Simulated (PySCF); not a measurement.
# One shape, several levels: CH5Bi (SMILES [H][Bi]([H])[CH3])

Aim: a comparison of 6 runs (CAM-B3LYP/def2-SVP, PBE0/def2-SVP, M06-2X/def2-TZVP, CCSD(T)/def2-SVP, CCSD(T)/def2-SVPD, CCSD(T)/def2-TZVP) of CH5Bi. 

The results are computed with PySCF 2.14.0.

1 further run of the same task is left out (set aside as unsound or not needed).

## Step 1: Starting point

CH5Bi has 7 atoms, charge 0, and is taken as a singlet. SMILES: `[H][Bi]([H])[CH3]`. Geometry: a GFN2-xTB relaxation, a rough one for these elements and not checked as a minimum.

Bond lengths: Bi1–C4 2.275 Å, Bi1–H2 1.777 Å, Bi1–H3 1.777 Å, C4–H5 1.082 Å, C4–H6 1.079 Å, C4–H7 1.082 Å. Angles: Bi1–C4–H5 109.5°, Bi1–C4–H6 109.5°, Bi1–C4–H7 109.8°, H2–Bi1–C4 91.5°, H3–Bi1–C4 91.7°, H5–C4–H6 109.3°, H5–C4–H7 109.3°, H6–C4–H7 109.3°, H2–Bi1–H3 88.8°.

## Step 2: Energy and gradient at CAM-B3LYP/def2-SVP (core potential) (run 1)

job.py reads:

```python
import pyscf.grad
from pyscf import gto, dft

molecule = gto.M(
    atom='''
Bi     0.489000     0.897280     1.079590
H      1.949360     0.881040     0.067260
H     -0.196680     2.135940     0.005290
C     -0.448680    -0.777580    -0.142190
H      0.092810    -1.697710     0.030720
H     -0.403630    -0.527990    -1.191140
H     -1.482190    -0.910980     0.150470
''',
    max_memory=1860,
    verbose=3,
    ecp={'Bi': 'def2-svp'},
    basis='def2-svp',
    spin=0,
    charge=0,
)

mf = dft.RKS(molecule, xc='cam-b3lyp')
mf.conv_tol = 1e-10
mf.grids.level = 5
mf.kernel()
if not mf.converged:
    mf = mf.newton().run(mf.mo_coeff, mf.mo_occ)

e_tot = mf.e_tot
print('E = %.10f Eh' % e_tot)
grad = mf.Gradients().kernel()
mf.analyze()
```

Launch:

```bash
OMP_NUM_THREADS=1 python job.py
```

What it wrote:

```text
converged SCF energy = -255.619947088683
E = -255.6199470887 Eh
--------------- RKS gradients ---------------
         x                y                z
0 Bi     0.0017344812     0.0028732941    -0.0024713231
1 H    -0.0045002420     0.0003221493     0.0013509302
2 H     0.0024851202    -0.0037427118     0.0013421835
3 C    -0.0028678867    -0.0062730878    -0.0048681649
4 H    -0.0060533133     0.0092317663    -0.0028647095
5 H    -0.0008523347    -0.0030759462     0.0114872503
6 H     0.0100514543     0.0006639598    -0.0039734308
----------------------------------------------
**** MO energy ****
MO #1   energy= -10.2524320841486  occ= 2
MO #2   energy= -6.03768932724091  occ= 2
MO #3   energy= -3.77155675818139  occ= 2
MO #4   energy= -3.77128414706464  occ= 2
MO #5   energy= -3.76638218440746  occ= 2
MO #6   energy= -1.12271317417729  occ= 2
MO #7   energy= -1.12153139498273  occ= 2
MO #8   energy= -1.11613575080355  occ= 2
MO #9   energy= -1.11610724548153  occ= 2
MO #10  energy= -1.11248376695629  occ= 2
MO #11  energy= -0.768377740502114 occ= 2
MO #12  energy= -0.657837280799454 occ= 2
MO #13  energy= -0.47034889618392  occ= 2
MO #14  energy= -0.468658796666539 occ= 2
MO #15  energy= -0.368188967156451 occ= 2
MO #16  energy= -0.354474881596426 occ= 2
MO #17  energy= -0.307770922608107 occ= 2
MO #18  energy= 0.0358786228339341 occ= 0
MO #19  energy= 0.0470979306442381 occ= 0
MO #20  energy= 0.0794664643428433 occ= 0
MO #21  energy= 0.143672168358298  occ= 0
MO #22  energy= 0.183062173464768  occ= 0
MO #23  energy= 0.186080472783496  occ= 0
MO #24  energy= 0.316912233771532  occ= 0
MO #25  energy= 0.323206714744091  occ= 0
MO #26  energy= 0.338267255324519  occ= 0
MO #27  energy= 0.369276165210452  occ= 0
MO #28  energy= 0.369818278343015  occ= 0
MO #29  energy= 0.388651391185149  occ= 0
MO #30  energy= 0.452272237709042  occ= 0
MO #31  energy= 0.495818731515557  occ= 0
MO #32  energy= 0.525101625453006  occ= 0
MO #33  energy= 0.583463674182126  occ= 0
MO #34  energy= 0.585492440475231  occ= 0
MO #35  energy= 0.612496029326131  occ= 0
MO #36  energy= 0.729755482782676  occ= 0
MO #37  energy= 0.74038171941405   occ= 0
MO #38  energy= 0.750873721265883  occ= 0
MO #39  energy= 0.76413038912975   occ= 0
MO #40  energy= 0.816467722030522  occ= 0
MO #41  energy= 0.952378211472517  occ= 0
MO #42  energy= 1.27735496515926   occ= 0
MO #43  energy= 1.28210774270529   occ= 0
MO #44  energy= 1.48862913616618   occ= 0
MO #45  energy= 1.56230509059497   occ= 0
MO #46  energy= 1.61225877764201   occ= 0
MO #47  energy= 1.63735153961514   occ= 0
MO #48  energy= 1.67615144715394   occ= 0
MO #49  energy= 1.79879340184048   occ= 0
MO #50  energy= 1.80492211673058   occ= 0
MO #51  energy= 1.83328781459166   occ= 0
MO #52  energy= 1.89990943311115   occ= 0
MO #53  energy= 1.92993875117731   occ= 0
MO #54  energy= 2.04750745271093   occ= 0
MO #55  energy= 2.05062647537096   occ= 0
MO #56  energy= 2.28491155977454   occ= 0
MO #57  energy= 2.52314342101057   occ= 0
MO #58  energy= 2.52486021375699   occ= 0
MO #59  energy= 2.79312221390415   occ= 0
MO #60  energy= 3.00576193578281   occ= 0
MO #61  energy= 3.00806436564219   occ= 0
MO #62  energy= 21.2315799999159   occ= 0
MO #63  energy= 21.2681132146269   occ= 0
MO #64  energy= 21.3494265876705   occ= 0
MO #65  energy= 54.1273416915726   occ= 0
 ** Mulliken atomic charges  **
charge of    0Bi =      2.24239
charge of    1H =     -0.72774
charge of    2H =     -0.72251
charge of    3C =     -1.10516
charge of    4H =      0.10249
charge of    5H =      0.10949
charge of    6H =      0.10104
Dipole moment(X, Y, Z, Debye): -0.28750, -0.46086,  0.63607
```

Wall time 25 s (1 thread of Intel Xeon at 2.70GHz, shared host); peak memory 0.65 GiB.

## Step 3: Energy and forces at PBE0/def2-SVP (core potential) (run 2)

input.py reads:

```python
# BiH2Me
import pyscf.grad
from pyscf import gto, dft

mol = gto.Mole()
mol.atom = '''
Bi   0.489000   0.897280   1.079590
H    1.949360   0.881040   0.067260
H   -0.196680   2.135940   0.005290
C   -0.448680  -0.777580  -0.142190
H    0.092810  -1.697710   0.030720
H   -0.403630  -0.527990  -1.191140
H   -1.482190  -0.910980   0.150470
'''
mol.ecp = {'Bi': 'def2-svp'}
mol.max_memory = 1860
mol.verbose = 4
mol.basis = 'def2-svp'
mol.build()

ks = dft.RKS(mol)
ks.xc = 'pbe0'
ks.conv_tol = 1e-10
ks.grids.level = 5
ks.kernel()
if not ks.converged:
    ks = ks.newton().run(ks.mo_coeff, ks.mo_occ)

energy = ks.e_tot
print(f'total energy: {energy:.8f} hartree')
grad = ks.Gradients().kernel()
dip = ks.dip_moment()
pop, q = ks.mulliken_pop()
```

Launch:

```bash
OMP_NUM_THREADS=1 python input.py
```

What it wrote:

```text
PySCF version 2.14.0

[... 74 lines left out ...]
converged SCF energy = -255.626112758047
total energy: -255.62611276 hartree
[... 14 lines left out ...]
Dipole moment(X, Y, Z, Debye): -0.29857, -0.48320,  0.59019
[... 34 lines left out ...]
pop of  2 H 2px           0.00181
pop of  2 H 2py           0.00413
pop of  2 H 2pz           0.00406
pop of  3 C 1s            1.98558
pop of  3 C 2s            0.87891
pop of  3 C 3s            0.32408
pop of  3 C 2px           0.69825
pop of  3 C 2py           0.67280
pop of  3 C 2pz           0.69443
pop of  3 C 3px           0.34339
pop of  3 C 3py           0.37980
pop of  3 C 3pz           0.36425
pop of  3 C 3dxy          0.00340
pop of  3 C 3dyz          0.00153
pop of  3 C 3dz^2         0.00683
pop of  3 C 3dxz          0.00143
pop of  3 C 3dx2-y2       0.00443
pop of  4 H 1s            0.73152
pop of  4 H 2s            0.16744
pop of  4 H 2px           0.00806
pop of  4 H 2py           0.01218
pop of  4 H 2pz           0.00582
pop of  5 H 1s            0.73006
pop of  5 H 2s            0.15818
pop of  5 H 2px           0.00535
pop of  5 H 2py           0.00656
pop of  5 H 2pz           0.01421
pop of  6 H 1s            0.73156
pop of  6 H 2s            0.16846
pop of  6 H 2px           0.01379
pop of  6 H 2py           0.00589
pop of  6 H 2pz           0.00631
 ** Mulliken atomic charges  **
charge of    0Bi =      0.28873
charge of    1H =     -0.08202
charge of    2H =     -0.08220
charge of    3C =     -0.35912
charge of    4H =      0.07498
charge of    5H =      0.08564
charge of    6H =      0.07400
```

Run time: 18 s. Hardware: 1 thread of Intel Xeon at 2.70GHz, shared host; peak memory 0.65 GiB.

Runs 3 to 5 aren't shown in full; the table further down has their settings and results.

## Step 4: The energy at CCSD(T)/def2-TZVP (core potential) (run 6)

run.py reads:

```python
from pyscf import gto, scf, cc

system = gto.M(
    atom=[
    ('Bi', (0.489000, 0.897280, 1.079590)),
    ('H', (1.949360, 0.881040, 0.067260)),
    ('H', (-0.196680, 2.135940, 0.005290)),
    ('C', (-0.448680, -0.777580, -0.142190)),
    ('H', (0.092810, -1.697710, 0.030720)),
    ('H', (-0.403630, -0.527990, -1.191140)),
    ('H', (-1.482190, -0.910980, 0.150470)),
],
    verbose=4,
    ecp={'Bi': 'def2-svp'},
    basis='def2-tzvp',
    max_memory=1860,
)

mf = scf.RHF(system)
mf.conv_tol = 1e-10
mf.kernel()
if not mf.converged:
    mf = mf.newton().run(mf.mo_coeff, mf.mo_occ)

mycc = cc.CCSD(mf, frozen=5)
mycc.kernel()
e_t = mycc.ccsd_t()
e_final = mycc.e_tot + e_t
print('E = %.10f Eh' % e_final)
dip = mf.dip_moment()
pop, q = mf.mulliken_pop()
```

Launch:

```bash
OMP_NUM_THREADS=1 python run.py
```

What it wrote:

```text
PySCF version 2.14.0

[... 65 lines left out ...]
converged SCF energy = -254.314129567714
[... 12 lines left out ...]
Init t2, MP2 energy = -254.933817369029  E_corr(MP2) -0.619687801314817
[... 12 lines left out ...]
CCSD converged
[... 3 lines left out ...]
Dipole moment(X, Y, Z, Debye): -0.34841, -0.55799,  0.75223
[... 80 lines left out ...]
pop of  3 C 3dxz          0.00108
pop of  3 C 3dx2-y2       0.00364
pop of  3 C 4dxy          0.00708
pop of  3 C 4dyz          0.00696
pop of  3 C 4dz^2         0.00961
pop of  3 C 4dxz          0.00462
pop of  3 C 4dx2-y2       0.00682
pop of  3 C 4f-3          0.00008
pop of  3 C 4f-2          0.00014
pop of  3 C 4f-1          0.00048
pop of  3 C 4f+0          0.00080
pop of  3 C 4f+1          0.00008
pop of  3 C 4f+2          0.00016
pop of  3 C 4f+3          0.00086
pop of  4 H 1s            0.26617
pop of  4 H 2s            0.48272
pop of  4 H 3s            0.10620
pop of  4 H 2px           0.00663
pop of  4 H 2py           0.01213
pop of  4 H 2pz           0.00453
pop of  5 H 1s            0.26653
pop of  5 H 2s            0.47855
pop of  5 H 3s            0.09511
pop of  5 H 2px           0.00422
pop of  5 H 2py           0.00526
pop of  5 H 2pz           0.01424
pop of  6 H 1s            0.26610
pop of  6 H 2s            0.48337
pop of  6 H 3s            0.10682
pop of  6 H 2px           0.01348
pop of  6 H 2py           0.00481
pop of  6 H 2pz           0.00495
 ** Mulliken atomic charges  **
charge of    0Bi =      0.36872
charge of    1H =     -0.09650
charge of    2H =     -0.09666
charge of    3C =     -0.55373
charge of    4H =      0.12162
charge of    5H =      0.13608
charge of    6H =      0.12047
```

Run time: 71 s. Hardware: 1 thread of Intel Xeon at 2.70GHz, shared host; peak memory 0.88 GiB.

## Step 5: All runs side by side

```tsv
run	level	task	integration grid	energy (Eh)	dipole moment (D) of the reference	HOMO energy (eV)	LUMO energy (eV)	wall time
1	CAM-B3LYP/def2-SVP (core potential)	gradient	5	-255.619947	0.84	-8.37	0.98	25 s
2	PBE0/def2-SVP (core potential)	gradient	5	-255.626113	0.82	-7.18	0.04	18 s
3	M06-2X/def2-TZVP (core potential)	gradient	5	-255.563074	1.03	-8.35	0.46	66 s
4	CCSD(T)/def2-SVP (core potential)	energy	–	-254.584315	0.96	-9.38	2.88	9 s
5	CCSD(T)/def2-SVPD (core potential)	energy	–	-254.606563	0.94	-9.38	2.01	33 s
6	CCSD(T)/def2-TZVP (core potential)	energy	–	-254.950970	1.00	-9.43	2.25	71 s
```

## Step 6: What came out

| quantity | value |
| --- | --- |
| run 6: total energy | -254.95097 Eh |
| run 6: dipole moment (Hartree–Fock density) | 1.00 D |
| run 6: HOMO energy (Hartree–Fock orbitals) | -9.43 eV |
| run 6: LUMO energy (Hartree–Fock orbitals) | 2.25 eV |
| run 6: HOMO–LUMO gap (Hartree–Fock orbitals) | 11.67 eV |
| run 6: correlation energy (5 core orbitals frozen) | -636.8 mEh |
| run 6: (T) correction | -17.68 mEh |
| run 6: T1 diagnostic | 0.014 |

What this shows: Over runs 1, 2, 3 the dipole moment (its size) runs from 0.82 D (PBE0/def2-SVP) to 1.03 D (M06-2X/def2-TZVP). The two ends differ in method and basis. Over runs 1, 2, 3 the HOMO–LUMO gap runs from 7.22 eV (PBE0/def2-SVP) to 9.35 eV (CAM-B3LYP/def2-SVP). Totals of different functionals can't be ranked against each other. All runs together took 3.7 min, the longest 71 s.
